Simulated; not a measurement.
# GaH2: one candidate structure

Where does GaH2 go from the start given, random cell with space group Cmc2_1 (No. 36)?

Method: DFT PBE, scalar-relativistic, plane waves, PAW.

## (1) The system as given

The structure is orthorhombic, space group Cmc2_1 (No. 36). The conventional cell has a = 5.504 Å, b = 5.740 Å, c = 4.330 Å, α = 90.00°, β = 90.00°, γ = 90.00°. Around Ga (site symmetry m) lie 2 H at 1.90 Å. H (site symmetry 1) has 1 Ga at 1.90 Å and 1 H at 1.93 Å as nearest neighbours.

Structure file:

```
CELL_PARAMETERS angstrom
2.75198 -2.86995 0.00000
2.75198 2.86995 0.00000
0.00000 0.00000 4.32962
ATOMIC_POSITIONS crystal
Ga 0.33333 0.66667 0.16667
Ga 0.66667 0.33333 0.66667
H 0.11390 0.23619 0.12500
H 0.76381 0.88610 0.12500
H 0.88610 0.76381 0.62500
H 0.23619 0.11390 0.62500
```

This is candidate A: random cell with space group Cmc2_1 (No. 36).

## (2) A loose first relaxation (candidate A)

input.yaml

```yaml
crystal:
  lattice:
    - [2.7519797479, -2.8699480891, 0.0]
    - [2.7519797479, 2.8699480891, 0.0]
    - [0.0, 0.0, 4.3296163433]
  atoms:
    - { symbol: Ga, position: [0.3333333333, 0.6666666667, 0.1666666667] }
    - { symbol: Ga, position: [0.6666666667, 0.3333333333, 0.6666666667] }
    - { symbol: H, position: [0.1139017304, 0.2361852531, 0.125] }
    - { symbol: H, position: [0.7638147469, 0.8860982696, 0.125] }
    - { symbol: H, position: [0.8860982696, 0.7638147469, 0.625] }
    - { symbol: H, position: [0.2361852531, 0.1139017304, 0.625] }
basis:
  ecutwfc: 420
kpoints:
  mp_grid: { grid: [4, 4, 4] }
hamiltonian:
  xc: pbe
scf:
  occupations: { method: gaussian, width: 0.1 }
  lower_state_search: "off"
output:
  forces: true
  stress: true
  eigenvalues: true
relax:
  adjacent_minimum: "off"
  f_tol: 0.04
  max_steps: 70
  cell: { stress_tol: 0.4 }
```

Run with:

```bash
> dft run input.yaml --threads 1 --pin off --max-ram 2560MiB --backend cpu --events-out ev --progress --plain --runs-dir out
```

Log:

```text
Warning: RAYON_NUM_THREADS=1 ignored (pool sized by the plan → 1); use --threads N
Engine: dft, aarch64-unknown-linux-gnu
Pseudopotentials: kind: paw
Pseudopotential: Ga, paw, valence charge 13, recommended cutoff 420 eV (normal), Ga.paw
Pseudopotential: H, paw, valence charge 1, recommended cutoff 420 eV (normal), H.paw
Functional definition: PBE
  parameter kappa = 0.804
  parameter beta = 0.06672455060314922
  exchange = pbe_x(kappa = kappa, mu = beta*pi^2/3)
  correlation = pbe_c(beta = beta)
Crystal: 6 atoms, lattice volume = 68.391 Å³
Basis set: ecut = 420 eV, 1339 PW (Γ), exchange–correlation on 54×54×60 points (8 copies of the dense FFT grid, shifted against one another)
Bands: 21, of which v1, the nominal top of the filled ones, is band 15 counted from 1 (14 counted from 0)
Symmetry: 4 space group operations
Space group: Cmc21 (ITA 36), of the structure as read, at distance tolerance 4.1e-5 Å
k-points: 21 of 64 (time reversal used)
Non-local potential: Ga, projectors of the file, l = 0: 2, l = 1: 2, l = 2: 3, l = 3: 1
Non-local potential: H, projectors of the file, l = 0: 2, l = 1: 1
PAW form: soft (Blöchl's): semilocal exchange-correlation on the pseudo side does not see the compensation charge
PAW one-centre angular grid: Ga, 590 points (default); XC on 64 Gauss nodes
PAW one-centre angular grid: H, 110 points (default); XC on 64 Gauss nodes
Initial density: superposition of atomic densities (neutral atoms: chi_scale 0, normalization atom), corrected by the library's trained network
Initial wavefunctions: pseudopotential atomic-orbital guess
Functional: x = pbe(κ = 0.804, μ = 0.2195149727645171), c = pbe(β = 0.06672455060314922)
SCF iter   1: F=—  HF=-7625.453008 eV  |F-HF|=—  |Δ(HF+E_count)|=         —  Δρ=4.22e-3  dr2=2.03e-2  ethr=1.77e-3  ⟨swp⟩=5.4  Hψ=1925  notcnv=0  defer=1
preconditioner: auto → Resta (q_TF=auto, 2.378 Å⁻¹)  ε∞=3.5  [insulator: Δε(μ)=0.156 eV  Ē_g=15.491 eV  σ=0.100 eV  W_gap=0.71  n_scr=18 (ndim 8)  ℏωp=24.6 eV  f_vac=0.000  D(μ)=0.63/eV (n_scr^D=0)  ε∞_Penn≈3.5]
SCF iter   2: F=—  HF=-7625.448923 eV  |F-HF|=—  |Δ(HF+E_count)|=   4.08e-3  Δρ=1.96e-3  dr2=3.92e-3  ethr=6.77e-5  ⟨swp⟩=1.0  Hψ=609  notcnv=0  defer=1
SCF iter   3: F=—  HF=-7625.448709 eV  |F-HF|=—  |Δ(HF+E_count)|=   2.15e-4  Δρ=6.74e-4  dr2=1.74e-4  ethr=1.31e-5  ⟨swp⟩=2.8  Hψ=726  notcnv=0  defer=1
SCF iter   4: F=—  HF=-7625.448626 eV  |F-HF|=—  |Δ(HF+E_count)|=   8.26e-5  Δρ=2.75e-4  dr2=4.00e-5  ethr=5.79e-7  ⟨swp⟩=2.0  Hψ=721  notcnv=0  defer=1
SCF iter   5: F=—  HF=-7625.448621 eV  |F-HF|=—  |Δ(HF+E_count)|=   4.68e-6  Δρ=8.72e-5  dr2=4.24e-6  ethr=1.33e-7  ⟨swp⟩=2.0  Hψ=724  notcnv=0  defer=1
SCF iter   6: F=-7625.448621 eV  HF=-7625.448621 eV  |F-HF|=2.11e-8  |Δ(HF+E_count)|=   4.39e-7  Δρ=1.27e-5  dr2=9.69e-8  ethr=3.33e-10  ⟨swp⟩=6.6  Hψ=2180  notcnv=0
SCF 1 converged in 6 iterations: F = -7625.448621 eV  dr2 = 9.69e-8
relax step   1: F+E_penalty+E_count = -7625.44862107 eV  Δ(F+E_penalty+E_count) = +0.000e0 eV  max|allowed force component| = 6.285e-1 eV/Å  Δτ_max = 0.0000 Å  P = -8.559 GPa  Ω = 68.391 Å³  (6 SCF iters, dr2 threshold 1.00e-7 eV, accepted)
Crystal: 6 atoms, lattice volume = 63.518 Å³
Basis set: ecut = 420 eV, 1251 PW (Γ), exchange–correlation on 54×54×60 points (8 copies of the dense FFT grid, shifted against one another)
Initial density: handed on by an earlier stage of this run
Initial wavefunctions: those handed on with the density
iter 1 solved again at ethr=1.62e-4 eV; its pass at ethr=3.10e-3 eV (dr2=4.87e-2 eV) is discarded
SCF iter   1: F=—  HF=-7626.123980 eV  |F-HF|=—  |Δ(HF+E_count)|=         —  Δρ=9.03e-3  dr2=4.93e-2  ethr=1.62e-4  ⟨swp⟩=1.1  Hψ=2863  notcnv=0
preconditioner: auto → Resta (q_TF=auto, 2.408 Å⁻¹)  ε∞=3.6  [insulator: Δε(μ)=0.130 eV  Ē_g=15.790 eV  σ=0.100 eV  W_gap=0.62  n_scr=18 (ndim 8)  ℏωp=25.5 eV  f_vac=0.000  D(μ)=0.67/eV (n_scr^D=0)  ε∞_Penn≈3.6]
SCF iter   2: F=—  HF=-7626.112271 eV  |F-HF|=—  |Δ(HF+E_count)|=   1.17e-2  Δρ=4.48e-3  dr2=1.26e-2  ethr=1.62e-4  ⟨swp⟩=1.0  Hψ=441  notcnv=0
SCF iter   3: F=—  HF=-7626.109234 eV  |F-HF|=—  |Δ(HF+E_count)|=   3.04e-3  Δρ=9.16e-4  dr2=3.22e-4  ethr=4.19e-5  ⟨swp⟩=2.9  Hψ=770  notcnv=0
SCF iter   4: F=—  HF=-7626.108949 eV  |F-HF|=—  |Δ(HF+E_count)|=   2.85e-4  Δρ=3.90e-4  dr2=1.04e-4  ethr=1.07e-6  ⟨swp⟩=2.1  Hψ=773  notcnv=0
SCF iter   5: F=—  HF=-7626.108948 eV  |F-HF|=—  |Δ(HF+E_count)|=   1.42e-6  Δρ=9.21e-5  dr2=7.08e-6  ethr=3.46e-7  ⟨swp⟩=2.0  Hψ=753  notcnv=0
SCF iter   6: F=-7626.108950 eV  HF=-7626.108950 eV  |F-HF|=1.09e-7  |Δ(HF+E_count)|=   2.16e-6  Δρ=2.08e-5  dr2=2.98e-7  ethr=2.00e-9  ⟨swp⟩=4.8  Hψ=2312  notcnv=0
SCF 2 converged in 6 iterations: F = -7626.108950 eV  dr2 = 2.98e-7
relax step   2: F+E_penalty+E_count = -7626.10895035 eV  Δ(F+E_penalty+E_count) = -6.603e-1 eV  max|allowed force component| = 5.752e-1 eV/Å  Δτ_max = 0.0888 Å  P = -5.861 GPa  Ω = 63.518 Å³  energy of the carried Pulay correction = +4.149e-3 eV  (6 SCF iters, dr2 threshold 6.00e-7 eV, accepted)
Crystal: 6 atoms, lattice volume = 59.058 Å³
Basis set: ecut = 420 eV, 1147 PW (Γ), exchange–correlation on 54×54×60 points (8 copies of the dense FFT grid, shifted against one another)
iter 1 solved again at ethr=2.49e-4 eV; its pass at ethr=3.10e-3 eV (dr2=7.46e-2 eV) is discarded
SCF iter   1: F=—  HF=-7626.611991 eV  |F-HF|=—  |Δ(HF+E_count)|=         —  Δρ=1.23e-2  dr2=7.52e-2  ethr=2.49e-4  ⟨swp⟩=1.2  Hψ=3112  notcnv=0
preconditioner: auto → none  [insulator: Δε(μ)=0.373 eV  Ē_g=16.243 eV  σ=0.100 eV  W_gap=0.77  n_scr=16 (ndim 8)  ℏωp=26.5 eV  f_vac=0.000  D(μ)=0.61/eV (n_scr^D=0)  ε∞_Penn≈3.7]
SCF iter   2: F=—  HF=-7626.589813 eV  |F-HF|=—  |Δ(HF+E_count)|=   2.22e-2  Δρ=4.26e-3  dr2=7.50e-3  ethr=2.49e-4  ⟨swp⟩=2.8  Hψ=669  notcnv=0
SCF iter   3: F=—  HF=-7626.588057 eV  |F-HF|=—  |Δ(HF+E_count)|=   1.76e-3  Δρ=6.73e-4  dr2=1.47e-4  ethr=2.50e-5  ⟨swp⟩=2.2  Hψ=715  notcnv=0
SCF iter   4: F=—  HF=-7626.588062 eV  |F-HF|=—  |Δ(HF+E_count)|=   4.22e-6  Δρ=4.06e-4  dr2=4.85e-5  ethr=4.91e-7  ⟨swp⟩=3.2  Hψ=981  notcnv=0
SCF iter   5: F=—  HF=-7626.588031 eV  |F-HF|=—  |Δ(HF+E_count)|=   3.10e-5  Δρ=9.31e-5  dr2=2.27e-6  ethr=1.62e-7  ⟨swp⟩=2.5  Hψ=863  notcnv=0
SCF iter   6: F=-7626.588032 eV  HF=-7626.588032 eV  |F-HF|=4.30e-8  |Δ(HF+E_count)|=   1.34e-6  Δρ=1.64e-5  dr2=1.06e-7  ethr=2.00e-9  ⟨swp⟩=7.5  Hψ=2625  notcnv=0
SCF 3 converged in 6 iterations: F = -7626.588032 eV  dr2 = 1.06e-7
relax step   3: F+E_penalty+E_count = -7626.58803202 eV  Δ(F+E_penalty+E_count) = -4.791e-1 eV  max|allowed force component| = 7.325e-1 eV/Å  Δτ_max = 0.1089 Å  P = +0.533 GPa  Ω = 59.058 Å³  energy of the carried Pulay correction = +8.225e-3 eV  (6 SCF iters, dr2 threshold 6.00e-7 eV, accepted)
[... from here on, the SCF cycles and remarks between the steps are left out ...]
relax step   4: F+E_penalty+E_count = -7626.83266240 eV  Δ(F+E_penalty+E_count) = -2.446e-1 eV  max|allowed force component| = 7.854e-1 eV/Å  Δτ_max = 0.1941 Å  P = +2.472 GPa  Ω = 58.419 Å³  energy of the carried Pulay correction = +8.833e-3 eV  (6 SCF iters, dr2 threshold 6.00e-7 eV, accepted)
relax step   5: F+E_penalty+E_count = -7627.03083083 eV  Δ(F+E_penalty+E_count) = -1.982e-1 eV  max|allowed force component| = 4.404e-1 eV/Å  Δτ_max = 0.1973 Å  P = +1.674 GPa  Ω = 59.634 Å³  energy of the carried Pulay correction = +7.683e-3 eV  (5 SCF iters, dr2 threshold 6.00e-7 eV, accepted)
relax step   6: F+E_penalty+E_count = -7627.12414046 eV  Δ(F+E_penalty+E_count) = -9.331e-2 eV  max|allowed force component| = 1.088e-1 eV/Å  Δτ_max = 0.1940 Å  P = -0.281 GPa  Ω = 62.087 Å³  energy of the carried Pulay correction = +5.426e-3 eV  (6 SCF iters, dr2 threshold 6.00e-7 eV, accepted)
relax step   7: F+E_penalty+E_count = -7627.20464696 eV  Δ(F+E_penalty+E_count) = -8.051e-2 eV  max|allowed force component| = 3.127e-1 eV/Å  Δτ_max = 0.1966 Å  P = -0.938 GPa  Ω = 63.908 Å³  energy of the carried Pulay correction = +3.806e-3 eV  (6 SCF iters, dr2 threshold 6.00e-7 eV, accepted)
relax step   8: F+E_penalty+E_count = -7627.33559347 eV  Δ(F+E_penalty+E_count) = -1.309e-1 eV  max|allowed force component| = 3.235e-1 eV/Å  Δτ_max = 0.1940 Å  P = -1.477 GPa  Ω = 65.091 Å³  energy of the carried Pulay correction = +2.776e-3 eV  (6 SCF iters, dr2 threshold 6.00e-7 eV, accepted)
relax step   9: F+E_penalty+E_count = -7627.33719068 eV  Δ(F+E_penalty+E_count) = -1.597e-3 eV  max|allowed force component| = 3.366e-1 eV/Å  Δτ_max = 0.1950 Å  P = +1.896 GPa  Ω = 62.550 Å³  energy of the carried Pulay correction = +5.010e-3 eV  (6 SCF iters, dr2 threshold 6.00e-7 eV, rejected (line search))
relax step  10: F+E_penalty+E_count = -7627.39993791 eV  Δ(F+E_penalty+E_count) = -6.434e-2 eV  max|allowed force component| = 2.210e-1 eV/Å  Δτ_max = 0.0975 Å  P = -0.487 GPa  Ω = 65.051 Å³  energy of the carried Pulay correction = +2.811e-3 eV  (8 SCF iters, accepted)
relax step  11: F+E_penalty+E_count = -7627.42311324 eV  Δ(F+E_penalty+E_count) = -2.318e-2 eV  max|allowed force component| = 1.355e-1 eV/Å  Δτ_max = 0.0972 Å  P = +0.578 GPa  Ω = 64.892 Å³  energy of the carried Pulay correction = +2.948e-3 eV  (6 SCF iters, dr2 threshold 6.00e-7 eV, accepted)
relax step  12: F+E_penalty+E_count = -7627.43039235 eV  Δ(F+E_penalty+E_count) = -7.279e-3 eV  max|allowed force component| = 1.040e-1 eV/Å  Δτ_max = 0.0671 Å  P = +0.149 GPa  Ω = 65.789 Å³  energy of the carried Pulay correction = +2.177e-3 eV  (6 SCF iters, dr2 threshold 6.00e-7 eV, accepted)
relax step  13: F+E_penalty+E_count = -7627.43732397 eV  Δ(F+E_penalty+E_count) = -6.932e-3 eV  max|allowed force component| = 8.873e-2 eV/Å  Δτ_max = 0.1950 Å  P = -1.125 GPa  Ω = 67.841 Å³  energy of the carried Pulay correction = +4.531e-4 eV  (7 SCF iters, dr2 threshold 6.00e-7 eV, accepted)
relax step  14: F+E_penalty+E_count = -7627.44627861 eV  Δ(F+E_penalty+E_count) = -8.955e-3 eV  max|allowed force component| = 1.495e-2 eV/Å  Δτ_max = 0.1217 Å  P = -0.470 GPa  Ω = 66.924 Å³  energy of the carried Pulay correction = +1.218e-3 eV  (6 SCF iters, dr2 threshold 6.00e-7 eV, accepted)
relax step  15: F+E_penalty+E_count = -7627.44814051 eV  Δ(F+E_penalty+E_count) = -1.862e-3 eV  max|allowed force component| = 7.277e-3 eV/Å  Δτ_max = 0.0087 Å  P = +0.058 GPa  Ω = 66.407 Å³  energy of the carried Pulay correction = +1.653e-3 eV  (5 SCF iters, dr2 threshold 6.00e-7 eV, accepted)
relax step  16: F+E_penalty+E_count = -7627.44868772 eV  Δ(F+E_penalty+E_count) = -5.472e-4 eV  max|allowed force component| = 1.041e-2 eV/Å  Δτ_max = 0.0421 Å  P = +0.045 GPa  Ω = 66.254 Å³  energy of the carried Pulay correction = +1.782e-3 eV  (7 SCF iters, accepted)
relax step  17: F+E_penalty+E_count = -7627.46917638 eV  Δ(F+E_penalty+E_count) = -2.049e-2 eV  max|allowed force component| = 9.357e-3 eV/Å  Δτ_max = 0.0000 Å  P = +0.423 GPa  Ω = 66.254 Å³  stress off target by 1.27e0 GPa  SCF on the basis re-selected at this cell (its energy is not comparable with the rows above)  (6 SCF iters)
relax step  18: F+E_penalty+E_count = -7627.47978337 eV  Δ(F+E_penalty+E_count) = -1.061e-2 eV  max|allowed force component| = 2.090e-2 eV/Å  Δτ_max = 0.1686 Å  P = +0.083 GPa  Ω = 67.342 Å³  energy of the carried Pulay correction = -9.590e-4 eV  (7 SCF iters, dr2 threshold 6.00e-7 eV, accepted)
relax step  19: F+E_penalty+E_count = -7627.48068122 eV  Δ(F+E_penalty+E_count) = -8.979e-4 eV  max|allowed force component| = 2.122e-2 eV/Å  Δτ_max = 0.1950 Å  P = -0.098 GPa  Ω = 68.013 Å³  energy of the carried Pulay correction = -1.522e-3 eV  (9 SCF iters, accepted)
relax step  20: F+E_penalty+E_count = -7627.48331116 eV  Δ(F+E_penalty+E_count) = -2.630e-3 eV  max|allowed force component| = 1.849e-2 eV/Å  Δτ_max = 0.0981 Å  P = -0.040 GPa  Ω = 67.700 Å³  energy of the carried Pulay correction = -1.267e-3 eV  (6 SCF iters, dr2 threshold 6.00e-7 eV, accepted)
relax step  21: F+E_penalty+E_count = -7627.48411231 eV  Δ(F+E_penalty+E_count) = -8.011e-4 eV  max|allowed force component| = 1.533e-2 eV/Å  Δτ_max = 0.0447 Å  P = -0.000 GPa  Ω = 67.697 Å³  energy of the carried Pulay correction = -1.258e-3 eV  (8 SCF iters, accepted)
Basis set: ecut = 420 eV, 1293 PW (Γ), exchange–correlation on 48×48×72 points (8 copies of the dense FFT grid, shifted against one another)
iter 1 solved again at ethr=6.30e-7 eV; its pass at ethr=3.10e-3 eV (dr2=1.89e-4 eV) is discarded
SCF iter   1: F=—  HF=-7627.481454 eV  |F-HF|=—  |Δ(HF+E_count)|=         —  Δρ=5.19e-4  dr2=4.84e-6  ethr=6.30e-7  ⟨swp⟩=2.4  Hψ=2815  notcnv=0
preconditioner: auto → LDOS  [metal: Δε(μ)=0.080 eV  Ē_g=16.550 eV  σ=0.100 eV  W_gap=0.42  n_scr=16 (ndim 8)  ℏωp=24.7 eV  f_vac=0.088  D(μ)=4.06/eV (n_scr^D=36)  β→1.0]
SCF iter   2: F=—  HF=-7627.485769 eV  |F-HF|=—  |Δ(HF+E_count)|=   4.32e-3  Δρ=1.74e-5  dr2=1.06e-7  ethr=1.61e-8  ⟨swp⟩=3.0  Hψ=771  notcnv=0
SCF iter   3: F=—  HF=-7627.485771 eV  |F-HF|=—  |Δ(HF+E_count)|=   1.62e-6  Δρ=1.78e-5  dr2=1.47e-7  ethr=1.28e-11  ⟨swp⟩=6.4  Hψ=2254  notcnv=0
SCF iter   4: F=—  HF=-7627.485771 eV  |F-HF|=—  |Δ(HF+E_count)|=   1.31e-7  Δρ=3.15e-6  dr2=9.62e-9  ethr=3.55e-10  ⟨swp⟩=2.0  Hψ=759  notcnv=0
SCF iter   5: F=-7627.485771 eV  HF=-7627.485771 eV  |F-HF|=6.74e-10  |Δ(HF+E_count)|=   1.65e-9  Δρ=1.00e-6  dr2=1.17e-9  ethr=1.28e-11  ⟨swp⟩=4.0  Hψ=1413  notcnv=0
SCF 22 converged in 5 iterations: F = -7627.485771 eV  dr2 = 1.17e-9
relax step  22: F+E_penalty+E_count = -7627.48577082 eV  Δ(F+E_penalty+E_count) = -1.659e-3 eV  max|allowed force component| = 1.531e-2 eV/Å  Δτ_max = 0.0000 Å  P = +0.021 GPa  Ω = 67.697 Å³  stress off target by 1.39e-1 GPa  SCF on the basis re-selected at this cell (its energy is not comparable with the rows above)  (5 SCF iters)
basis re-selected at this cell: Δ(F+E_penalty+E_count) = -1.659e-3 eV, ΔP = +0.021 GPa vs the last step (what re-selecting the basis moved, of the pressure what is left beyond the Pulay correction that the steps carried, after the strain that the cell walked since its last selection, with what the two solves' SCF thresholds leave and, on support functions, any second-order correction that the steps lacked; it is no measure of the basis error at this ecutwfc). The dense FFT grid was sized anew with the basis: this SCF ran on 24×24×36 points, the steps before it on 25×25×36, so part of this shift can come from that change (see relax.cell in the input reference). This SCF's stress stands 1.39e-1 GPa from its target on what of the cell is left free (relax.cell.stress_tol is 4.00e-1 GPa) and its largest allowed force component is 1.53e-2 eV/Å (relax.f_tol is 4.00e-2 eV/Å): within both
SCF converged after 5 iterations
Free energy (F): -7627.485771 eV
Harris-Foulkes:  -7627.485771 eV  (|F-HF|=6.74e-10)
Internal energy: -7627.465460 eV  (E = F + TS)
E sigma→0 (E₀):  -7627.475615 eV
Entropy (-TS):   -0.020311 eV (-3.385 meV/atom)
Fermi energy:    3.869409 eV
--- Per-component energies (eV) ---
  E_band       = -211.334010
  E_kinetic    = 282.363778
  E_local      = -4497.154786  (includes V_loc(G=0)·N_el)
  E_nonlocal   = 851.858899
  E_hartree    = 2065.310117
  E_xc         = -172.914535
  E_vxc        = -160.686904  (∫ρ·V_xc dr)
  E_paw        = -3975.765058  (= ΣΔE_a)
  E_vpaw       = -818.332196  (= ΣTr[D̂ρ^β])
  E_aug_tail   = -0.005179  (compensation charges beyond the density's cutoff)
  E_ewald      = -2181.158696
  E_smearing   = -0.020311  (= −TS)
  E_closure    = -0.000000  (closes the sum)
  Σ components = -7627.485771   (vs F -7627.485771, Δ=0.00e0)
--- Forces (eV/Å), atoms counted from 1 ---
  atom   1  Ga    -0.00000000     0.01530951    -0.00128665
  atom   2  Ga     0.00000000    -0.01530951    -0.00128665
  atom   3  H      0.00369323    -0.00431197     0.00064332
  atom   4  H     -0.00369323    -0.00431197     0.00064332
  atom   5  H     -0.00369323     0.00431197     0.00064332
  atom   6  H      0.00369323     0.00431197     0.00064332
  max |Σ_I F_I| component: 4.14e-8 eV/Å
--- Stress (GPa, compression-positive) ---
        0.111722      -0.000000      -0.000000
       -0.000000       0.089663      -0.000000
       -0.000000      -0.000000      -0.138577
  P = ⅓ Tr σ = 0.0209 GPa (0.209 kbar)
--- Band table (eV; the first three rows and the last of 21) ---
  k-point 0: bands = ["-10.7079", "-10.5596", "-10.5047", "-10.4265", "-10.4259", "-10.2937", "-10.2632", "-10.2390", "-10.2263", "-10.2254", "-6.0691", "-2.6606", "1.9988", "3.2757", "4.7987", "7.0238", "7.0242", "8.8829", "10.4289", "10.4411", "14.3568"]
  k-point 1: bands = ["-10.6448", "-10.5516", "-10.5128", "-10.3977", "-10.3968", "-10.3530", "-10.2596", "-10.2555", "-10.2552", "-10.2422", "-5.7714", "-3.5696", "3.4556", "3.4923", "4.5179", "7.3531", "7.3531", "8.5883", "9.6054", "9.6179", "12.2316"]
  k-point 2: bands = ["-10.5322", "-10.5322", "-10.4966", "-10.4966", "-10.3273", "-10.3273", "-10.3260", "-10.3260", "-10.2510", "-10.2510", "-4.8921", "-4.8921", "3.9389", "3.9389", "6.3995", "6.3995", "8.2893", "8.2893", "8.2909", "8.2909", "11.4656"]
  k-point 20: bands = ["-10.4130", "-10.4130", "-10.3490", "-10.3490", "-10.3448", "-10.3448", "-10.3013", "-10.3013", "-10.2936", "-10.2936", "-0.3621", "-0.3621", "-0.3575", "-0.3575", "-0.1997", "-0.1997", "8.7376", "8.7376", "10.6906", "10.6906", "13.7148"]
--- Relaxed structure (20 steps of the walk, 19 accepted, 2 SCFs on fresh bases) ---
  F+E_penalty+E_count = -7627.48577082 eV   max|allowed force component| = 1.531e-2 eV/Å   (the final SCF, on the basis selected at the relaxed cell)
  cell:  # Å, volume = 67.6973 Å³
    - [2.5217438935296803, -2.5228277982521163, 0.0]
    - [2.5217438935296803, 2.5228277982521163, 0.0]
    - [0.0, 0.0, 5.320501382750894]
  atoms:
    - { symbol: Ga, position: [0.0073311970616976585, 0.9926688029383022, 0.13899780355729457] }
    - { symbol: Ga, position: [0.9926688029383022, 0.0073311970616976585, 0.6389978035572945] }
    - { symbol: H, position: [0.003466463722975016, 0.4948971394030991, 0.1388344315713527] }
    - { symbol: H, position: [0.5051028605969009, 0.996533536277025, 0.1388344315713527] }
    - { symbol: H, position: [0.996533536277025, 0.5051028605969009, 0.6388344315713527] }
    - { symbol: H, position: [0.4948971394030991, 0.003466463722975016, 0.6388344315713527] }
```

Wall time 1.9 min (1 thread of Arm Neoverse V1, shared host); peak memory 0.34 GiB.

The steps of the relaxation:

```
step  E - E(step 1) (eV/cell)  largest force component (eV/Å)  pressure (GPa)  volume (Å³)
   1                   0.0000                          0.6285           -8.56        68.39
   2                  -0.6603                          0.5752           -5.86        63.52
   3                  -1.1394                          0.7325            0.53        59.06
   4                  -1.3840                          0.7854            2.47        58.42
   5                  -1.5822                          0.4404            1.67        59.63
   6                  -1.6755                          0.1088           -0.28        62.09
   7                  -1.7560                          0.3127           -0.94        63.91
   8                  -1.8870                          0.3235           -1.48        65.09
   9                  -1.8886                          0.3366            1.90        62.55
  10                  -1.9513                          0.2210           -0.49        65.05
  11                  -1.9745                          0.1355            0.58        64.89
  12                  -1.9818                          0.1040            0.15        65.79
  13                  -1.9887                          0.0887           -1.13        67.84
  14                  -1.9977                          0.0150           -0.47        66.92
  15                  -1.9995                          0.0073            0.06        66.41
  16                  -2.0001                          0.0104            0.05        66.25
  17                  -2.0206                          0.0094            0.42        66.25
  18                  -2.0312                          0.0209            0.08        67.34
  19                  -2.0321                          0.0212           -0.10        68.01
  20                  -2.0347                          0.0185           -0.04        67.70
  21                  -2.0355                          0.0153            0.00        67.70
  22                  -2.0372                          0.0153            0.02        67.70
```

Step 1 is the start. Steps 17, 22 each repeat the geometry before them on a plane-wave basis chosen anew, so the energy can jump there without any move. Step 9 was tried and not accepted. The walk judges its steps with a correction for the finite basis (Pulay term) that this column leaves out, so accepted steps can climb here and lower ones be refused.

Lengths and angles in the start's conventional setting:

|  | before | after | change |
| --- | --- | --- | --- |
| a (Å) | 5.504 | 5.043 | -8.4 % |
| b (Å) | 5.740 | 5.046 | -12.1 % |
| c (Å) | 4.330 | 5.321 | +22.9 % |
| volume (Å³/atom) | 11.40 | 11.28 | -1.0 % |
| shortest distance (Å) | 1.897 | 1.776 | -6.4 % |
| space group (0.01 Å) | Cmc2_1 | Cmcm | changed |

Forces and stress were held to the start's 4 operations: a distortion of lower symmetry was not tested.

(Continued in part 2 of 3.)
